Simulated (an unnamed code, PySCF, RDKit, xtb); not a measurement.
# Which structure has the formula Si2NH3F2?, part 2 of 2

Task: start from the formula Si2NH3F2, draw up candidate structures, narrow them down in stages, and characterise the one that lies lowest at 400 K.

xtb, the unnamed code and PySCF; isolated molecules. Earlier steps stand in the parts before.

## (12) Free energies and the winner

Energies in kcal/mol from c606a; G adds the thermal terms to the CCSD(T)/def2-SVP + MP2/def2-TZVPP - MP2/def2-SVP energy. The columns left of the relaxed level are at the tight-binding geometries.

| label | SMILES | spin | GFN2-xTB | HF/STO-3G | r2SCAN-D4/def2-SVP | PBE0-D3(BJ)/def2-SVP | HF/def2-SVP | MP2/def2-SVP | CCSD(T)/def2-SVP + MP2/def2-TZVPP - MP2/def2-SVP | G | share at equilibrium | T1 |
| --- | --- | --- | --- | --- | --- | --- | --- | --- | --- | --- | --- | --- |
| c606a | F[Si]N[SiH2]F | singlet | 0.0 | 0.0 | 0.0 | 0.0 | 0.0 | 0.0 | 0.0 | 0.0 | 91.0 % | 0.014 |
| c775a | F[Si]N[SiH2]F | singlet | -0.6 | -0.5 | -1.6 | 0.9 | 0.3 | 0.9 | 1.3 | 1.8 | 8.9 % | 0.014 |
| c489b | F[SiH](F)N[SiH] | singlet | 10.0 | 13.2 | 4.9 | 7.6 | 6.2 | 7.2 | 6.6 | 6.2 | < 0.1 % | 0.014 |

Lowest found: c606a, `F[Si]N[SiH2]F`, a singlet of point group C1. Bond lengths: F1–Si4 1.644 Å, N3–Si4 1.739 Å, F2–Si5 1.624 Å, N3–Si5 1.735 Å, N3–H6 1.022 Å, Si5–H7 1.485 Å, Si5–H8 1.484 Å. Angles: F1–Si4–N3 97.9°, Si4–N3–Si5 126.7°, F2–Si5–N3 110.8°, Si4–N3–H6 116.1°, Si5–N3–H6 117.2°, F2–Si5–H7 106.5°, F2–Si5–H8 108.2°, N3–Si5–H7 110.6°, N3–Si5–H8 107.3°, H7–Si5–H8 113.5°.

```xyz
8

F    -1.6802   -1.4959    4.2860
F     2.4106   -0.3426    1.4631
N    -0.1077   -0.3959    2.6048
Si   -1.1839   -1.7557    2.7406
Si    0.8496    0.0347    1.2229
H    -0.0208    0.1938    3.4351
H     0.8013    1.5002    0.9906
H     0.3510   -0.7627    0.0747
```

## (13) Density, orbitals and dipole (PBE0/def2-TZVPD)

input.yaml reads:

```yaml
basis:
  gaussian:
    orbitals: def2-TZVPD
crystal:
  periodic: [false, false, false]
  atoms:
    - {symbol: F, position_ang: [-1.680216, -1.495890, 4.285979]}
    - {symbol: F, position_ang: [2.410631, -0.342645, 1.463077]}
    - {symbol: "N", position_ang: [-0.107688, -0.395902, 2.604774]}
    - {symbol: Si, position_ang: [-1.183935, -1.755697, 2.740620]}
    - {symbol: Si, position_ang: [0.849609, 0.034689, 1.222901]}
    - {symbol: H, position_ang: [-0.020800, 0.193819, 3.435064]}
    - {symbol: H, position_ang: [0.801317, 1.500195, 0.990555]}
    - {symbol: H, position_ang: [0.350982, -0.762717, 0.074669]}
hamiltonian:
  xc: pbe0
output:
  forces: true
  orbitals: {seedname: orbitals}
```

Launch:

```bash
$ dft run input.yaml --threads 1 --pin off --max-ram 2610MiB --events-out events.jsonl --progress --plain --runs-dir runs
```

Output, cut to the lines that bear on the results:

```text
Warning: RAYON_NUM_THREADS=1 ignored (pool sized by the plan → 1); use --threads N
Functional definition: PBE0
  name "PBE0"
[...]
1318 factors; their error is unknown
[...]
mean field -22722.09275150 eV, -835.0215070300 hartree, gradient 5.8e-5 eV, S^2 0.000000; 0 other end points of the search recorded, 0 dependent functions left out
[...]
reference -22722.09279726 eV, -835.0215087116 hartree; 28, 28 occupied and 202, 202 virtual orbitals, 1318 factors
[...]
Atom 3 at    -1.183935    -1.755697     2.740620 Å, force     0.077955     0.450137     0.575466 eV/Å
Atom 4 at     0.849609     0.034689     1.222901 Å, force     0.444761    -0.213302     0.331422 eV/Å
Atom 5 at    -0.020800     0.193819     3.435064 Å, force    -0.020192    -0.152960    -0.231282 eV/Å
Atom 6 at     0.801317     1.500195     0.990555 Å, force     0.034143    -0.133331     0.019057 eV/Å
Atom 7 at     0.350982    -0.762717     0.074669 Å, force     0.067412     0.057011     0.091634 eV/Å
Dipole moment:    -0.089840     0.251091    -0.127413 e Å
```

Wall time 12 s (1 thread of Intel Xeon Platinum 8375C at 2.90GHz (Ice Lake), shared host); peak memory 0.61 GiB.

## (14) Frequencies after a tight-binding relaxation (GFN2-xTB)

start.xyz reads:

```xyz
8
c606a
F     -1.680216    -1.495890     4.285979
F      2.410631    -0.342645     1.463077
N     -0.107688    -0.395902     2.604774
Si    -1.183935    -1.755697     2.740620
Si     0.849609     0.034689     1.222901
H     -0.020800     0.193819     3.435064
H      0.801317     1.500195     0.990555
H      0.350982    -0.762717     0.074669
```

Launch:

```bash
$ xtb start.xyz --gfn 2 --ohess tight
```

Output, cut to the lines that bear on the results:

```text
[...]
         ::                     SUMMARY                     ::
         :::::::::::::::::::::::::::::::::::::::::::::::::::::
         :: total energy             -17.514693344586 Eh    ::
         :: gradient norm              0.000125279189 Eh/a0 ::
         :: HOMO-LUMO gap              3.511492208545 eV    ::
         ::.................................................::
         :: SCC energy               -17.604956479111 Eh    ::
         :: -> isotropic ES            0.054784104041 Eh    ::
         :: -> anisotropic ES         -0.002390650919 Eh    ::
         :: -> anisotropic XC         -0.006292037859 Eh    ::
         :: -> dispersion             -0.005153389004 Eh    ::
         :: repulsion energy           0.090263134525 Eh    ::
         :: add. restraining           0.000000000000 Eh    ::
         :: total charge               0.000000000000 e     ::
         :::::::::::::::::::::::::::::::::::::::::::::::::::::
[...]
          | TOTAL ENERGY              -17.514693344586 Eh   |
          | TOTAL ENTHALPY            -17.469187733290 Eh   |
          | TOTAL FREE ENERGY         -17.509713109238 Eh   |
          | GRADIENT NORM               0.000125258528 Eh/α |
[...]
```

## (15) Electronic excitations (TD-B3LYP/def2-SVPD)

An in-house driver calls PySCF's response routines at TD-B3LYP/def2-SVPD; it has no typed input.

Output:

```text
coarse grid: 8344 points
cycle   1  E = -834.8332479749  dE =  2.683e-01  |g| = 8.209e-01  |ddm| = 3.437e+00
cycle   2  E = -834.5591069194  dE =  2.741e-01  |g| = 1.492e+00  |ddm| = 1.857e+00
cycle   3  E = -834.9578150193  dE = -3.987e-01  |g| = 7.335e-02  |ddm| = 1.118e+00
cycle   4  E = -834.9583944254  dE = -5.794e-04  |g| = 5.352e-02  |ddm| = 1.156e-01
cycle   5  E = -834.9588961951  dE = -5.018e-04  |g| = 1.180e-02  |ddm| = 4.834e-02
cycle   6  E = -834.9589303678  dE = -3.417e-05  |g| = 3.144e-03  |ddm| = 1.620e-02
cycle   7  E = -834.9589322277  dE = -1.860e-06  |g| = 8.935e-04  |ddm| = 3.434e-03
final grid: 74168 points
cycle   8  E = -835.0565012705  dE = -8.073e-06  |g| = 2.452e-03  |ddm| = 2.476e-02
cycle   9  E = -835.0564984965  dE =  2.774e-06  |g| = 4.471e-03  |ddm| = 5.189e-03
cycle  10  E = -835.0565024388  dE = -3.942e-06  |g| = 1.866e-04  |ddm| = 3.450e-03
cycle  11  E = -835.0565024464  dE = -7.649e-09  |g| = 1.024e-04  |ddm| = 3.602e-04
cycle  12  E = -835.0565024482  dE = -1.759e-09  |g| = 2.996e-05  |ddm| = 1.021e-04
cycle  13  E = -835.0565024484  dE = -1.603e-10  |g| = 5.229e-06  |ddm| = 3.382e-05
converged SCF energy = -835.0565024484

Static polarisability (au): isotropic 61.996, principal 52.820 56.648 76.521

Singlet excitations
state   eV       nm        f      main configurations
  1   5.0655    244.8   0.08890   H->L 0.97
  2   6.2054    199.8   0.01224   H-1->L 0.71, H->L+1 0.27
  3   6.6152    187.4   0.25006   H->L+1 0.60, H-1->L 0.20, H->L+2 0.14
  4   6.8130    182.0   0.08643   H->L+2 0.85, H->L+1 0.09
  5   6.9896    177.4   0.00725   H-2->L 0.97
  6   7.1920    172.4   0.10414   H->L+3 0.93
  7   7.4095    167.3   0.01471   H-1->L+1 0.98
  8   7.6236    162.6   0.04244   H->L+4 0.97

Triplet excitations (Tamm-Dancoff, eV): 3.1103 5.1747 5.1960
```

The roots found:

| excited state | energy (eV) | strength |
| --- | --- | --- |
| 1 | 5.066 | 0.0889 |
| 2 | 6.205 | 0.0122 |
| 3 | 6.615 | 0.2501 |
| 4 | 6.813 | 0.0864 |
| 5 | 6.990 | 0.0073 |
| 6 | 7.192 | 0.1041 |
| 7 | 7.410 | 0.0147 |
| 8 | 7.624 | 0.0424 |

## (16) NMR shieldings (GIAO PBE0/pcSseg-1)

An in-house driver calls PySCF's response routines at GIAO PBE0/pcSseg-1; it has no typed input.

Output:

```text
coarse grid: 8344 points
cycle   1  E = -834.6811296317  dE =  2.728e-01  |g| = 8.212e-01  |ddm| = 2.610e+00
cycle   2  E = -834.5089911749  dE =  1.721e-01  |g| = 1.332e+00  |ddm| = 1.326e+00
cycle   3  E = -834.7959623640  dE = -2.870e-01  |g| = 6.340e-02  |ddm| = 8.310e-01
cycle   4  E = -834.7962802101  dE = -3.178e-04  |g| = 4.661e-02  |ddm| = 6.198e-02
cycle   5  E = -834.7966439258  dE = -3.637e-04  |g| = 9.295e-03  |ddm| = 3.219e-02
cycle   6  E = -834.7966623671  dE = -1.844e-05  |g| = 2.676e-03  |ddm| = 8.686e-03
cycle   7  E = -834.7966635815  dE = -1.214e-06  |g| = 6.989e-04  |ddm| = 2.003e-03
final grid: 74168 points
cycle   8  E = -834.8316339776  dE = -1.336e-05  |g| = 4.512e-03  |ddm| = 9.103e-03
cycle   9  E = -834.8316274304  dE =  6.547e-06  |g| = 7.090e-03  |ddm| = 6.752e-03
cycle  10  E = -834.8316379186  dE = -1.049e-05  |g| = 5.347e-04  |ddm| = 4.516e-03
cycle  11  E = -834.8316379551  dE = -3.648e-08  |g| = 2.531e-04  |ddm| = 4.706e-04
cycle  12  E = -834.8316379644  dE = -9.351e-09  |g| = 3.051e-05  |ddm| = 1.450e-04
cycle  13  E = -834.8316379646  dE = -1.578e-10  |g| = 8.417e-06  |ddm| = 3.541e-05
converged SCF energy = -834.8316379646

GIAO shielding tensors (ppm)
atom      isotropic    diamagn.    paramagn.     s11        s22        s33       span
  0 F      175.447     470.603    -295.156    -88.559    303.787    311.114    399.674
  1 F      342.759     467.881    -125.122    270.051    355.074    403.152    133.101
  2 N      100.892     324.833    -223.941    -70.202    175.638    197.240    267.441
  3 Si     229.856     875.035    -645.179    -49.964    278.880    460.650    510.614
  4 Si     377.510     877.688    -500.178    348.064    358.229    426.238     78.174
  5 H       25.761      28.586      -2.825     22.748     23.941     30.592      7.844
  6 H       26.236      29.780      -3.544     22.625     24.602     31.480      8.855
  7 H       26.188      30.272      -4.084     23.056     24.967     30.540      7.484
```

Isotropic shieldings, averaged over atoms that the bond graph makes equivalent (absolute, not shifts):

| atoms | shielding (ppm) |
| --- | --- |
| F1 | 175.4 |
| F2 | 342.8 |
| N3 | 100.9 |
| Si4 | 229.9 |
| Si5 | 377.5 |
| H6 | 25.76 |
| H7, H8 | 26.21 |

## (17) The cation at the same geometry (PBE0/def2-TZVPD)

input.yaml reads:

```yaml
crystal:
  periodic: [false, false, false]
  atoms:
    - symbol: F
      position_ang: [-1.680216, -1.495890, 4.285979]
    - symbol: F
      position_ang: [2.410631, -0.342645, 1.463077]
    - symbol: N
      position_ang: [-0.107688, -0.395902, 2.604774]
    - symbol: Si
      position_ang: [-1.183935, -1.755697, 2.740620]
    - symbol: Si
      position_ang: [0.849609, 0.034689, 1.222901]
    - symbol: H
      position_ang: [-0.020800, 0.193819, 3.435064]
    - symbol: H
      position_ang: [0.801317, 1.500195, 0.990555]
    - symbol: H
      position_ang: [0.350982, -0.762717, 0.074669]
basis:
  gaussian: {orbitals: def2-TZVPD}
total_charge: 1
hamiltonian: {xc: pbe0}
magnetization: {spin_polarized: true, initial_magnetization: 1}
```

Launch:

```bash
$ dft run input.yaml --threads 1 --pin off --max-ram 2610MiB --events-out events.jsonl --progress --plain --runs-dir runs
```

Output, cut to the lines that bear on the results:

```text
Warning: RAYON_NUM_THREADS=1 ignored (pool sized by the plan → 1); use --threads N
[... 2 set-up lines as earlier in the session ...]
[...]
1318 factors; their error is unknown
[...]
mean field -22712.21847843 eV, -834.6586341876 hartree, gradient 1.4e-5 eV, S^2 0.755179; 2 other end points of the search recorded, 0 dependent functions left out
reference -22712.21852285 eV, -834.6586358202 hartree; 28, 27 occupied and 202, 203 virtual orbitals, 1318 factors
Total energy: -22712.21852285 eV, -834.6586358202 hartree
```

It took 22 s on 1 thread of Intel Xeon Platinum 8375C at 2.90GHz (Ice Lake), shared host; peak memory 0.73 GiB.

Difference from the parent: 9.87 eV.

## (18) The anion at the same geometry (PBE0/def2-TZVPD)

input.yaml reads:

```yaml
crystal:
  periodic: [false, false, false]
  atoms:
    - {symbol: F, position_ang: [-1.680216, -1.495890, 4.285979]}
    - {symbol: F, position_ang: [2.410631, -0.342645, 1.463077]}
    - {symbol: "N", position_ang: [-0.107688, -0.395902, 2.604774]}
    - {symbol: Si, position_ang: [-1.183935, -1.755697, 2.740620]}
    - {symbol: Si, position_ang: [0.849609, 0.034689, 1.222901]}
    - {symbol: H, position_ang: [-0.020800, 0.193819, 3.435064]}
    - {symbol: H, position_ang: [0.801317, 1.500195, 0.990555]}
    - {symbol: H, position_ang: [0.350982, -0.762717, 0.074669]}
basis:
  gaussian:
    orbitals: def2-TZVPD
total_charge: -1
magnetization:
  spin_polarized: true
  initial_magnetization: 1
hamiltonian:
  xc: {name: PBE0}
scf:
  lower_state_search: "off"
```

Launch:

```bash
$ dft run input.yaml --threads 1 --pin off --max-ram 2610MiB --events-out events.jsonl --progress --plain --runs-dir runs
```

Output, cut to the lines that bear on the results:

```text
Warning: RAYON_NUM_THREADS=1 ignored (pool sized by the plan → 1); use --threads N
[... 2 set-up lines as earlier in the session ...]
[...]
1318 factors; their error is unknown
[...]
mean field -22722.08594439 eV, -835.0212568733 hartree, gradient 6.3e-6 eV, S^2 0.761196; 0 other end points of the search recorded, 0 dependent functions left out
reference -22722.08599246 eV, -835.0212586397 hartree; 29, 28 occupied and 201, 202 virtual orbitals, 1318 factors
Total energy: -22722.08599246 eV, -835.0212586397 hartree
Checks for a lower state left out: stability, starts, cluster_reference, orbital_swaps, neighbouring_geometries, increment
```

Run time: 12 s. Hardware: 1 thread of Intel Xeon Platinum 8375C at 2.90GHz (Ice Lake), shared host; peak memory 0.65 GiB.

Parent less the species with the added electron: -0.01 eV. The extra electron isn't bound at this geometry, so the number measures the basis, not the molecule.

## (19) The triplet at the same geometry (PBE0/def2-TZVPD)

Changes to input.yaml since step 18:

```diff
@@ -12,11 +12,4 @@
 basis:
-  gaussian:
-    orbitals: def2-TZVPD
-total_charge: -1
-magnetization:
-  spin_polarized: true
-  initial_magnetization: 1
-hamiltonian:
-  xc: {name: PBE0}
-scf:
-  lower_state_search: "off"
+  gaussian: {orbitals: def2-TZVPD}
+magnetization: {spin_polarized: true, initial_magnetization: 2}
+hamiltonian: {xc: pbe0}
```

Launch:

```bash
$ dft run input.yaml --threads 1 --pin off --max-ram 2610MiB --events-out events.jsonl --progress --plain --runs-dir runs
```

Output, cut to the lines that bear on the results:

```text
Warning: RAYON_NUM_THREADS=1 ignored (pool sized by the plan → 1); use --threads N
[... 2 set-up lines as earlier in the session ...]
[...]
1318 factors; their error is unknown
[...]
mean field -22719.12310282 eV, -834.9123744538 hartree, gradient 7.2e-6 eV, S^2 2.002160; 0 other end points of the search recorded, 0 dependent functions left out
reference -22719.12314852 eV, -834.9123761333 hartree; 29, 27 occupied and 201, 203 virtual orbitals, 1318 factors
Total energy: -22719.12314852 eV, -834.9123761333 hartree
```

It took 16 s on 1 thread of Intel Xeon Platinum 8375C at 2.90GHz (Ice Lake), shared host; peak memory 0.73 GiB.

It lies 2.97 eV above the singlet.

## (20) What came out

The summary covers parts 1 to 2.

| quantity | value |
| --- | --- |
| lowest structure found | F[Si]N[SiH2]F, singlet, C1 |
| next finalist | F[Si]N[SiH2]F, singlet, 1.8 kcal/mol higher in G |
| share at equilibrium, among the finalists | 91.0 % |
| funnel | 69 starts, 47 minima at GFN2-xTB, 14 screening runs, 6 relaxed, 3 ranked |
| harmonic wavenumbers, lowest and highest (PBE0-D3(BJ)/def2-SVP) | 81 and 3561 cm⁻¹ |
| rotational constants, same geometry | 0.34, 0.04233, 0.04155 cm⁻¹ |
| dipole moment (PBE0/def2-TZVPD) | 1.42 D |
| HOMO energy (PBE0/def2-TZVPD) | -7.66 eV |
| LUMO energy (PBE0/def2-TZVPD) | -1.79 eV |
| HOMO–LUMO gap (PBE0/def2-TZVPD) | 5.87 eV |
| lowest excitation (TD-B3LYP/def2-SVPD) | 5.07 eV (f = 0.089) |
| strongest of the states computed, same level | 6.62 eV (f = 0.250) |
| lowest triplet excitation, same level, Tamm-Dancoff | 3.11 eV |
| vertical ionisation energy | 9.87 eV |
| vertical electron affinity | -0.01 eV (unbound: the value depends on the basis) |
| vertical triplet less singlet | +2.97 eV |

`F[Si]N[SiH2]F` comes out lowest. The next finalist is drawn with the same bonds. HF/STO-3G, r2SCAN-D4/def2-SVP, PBE0-D3(BJ)/def2-SVP, HF/def2-SVP and MP2/def2-SVP already put its bonding pattern lowest among the structures in one piece; GFN2-xTB favours the singlet F[SiH](F)N=[SiH2] (c870c, not a finalist). 2 minima inside the window were never screened. Lowest found is not proven lowest: the search is finite, and each finalist counts with one conformer. Patterns outside the rules of the enumeration were met only by chance.
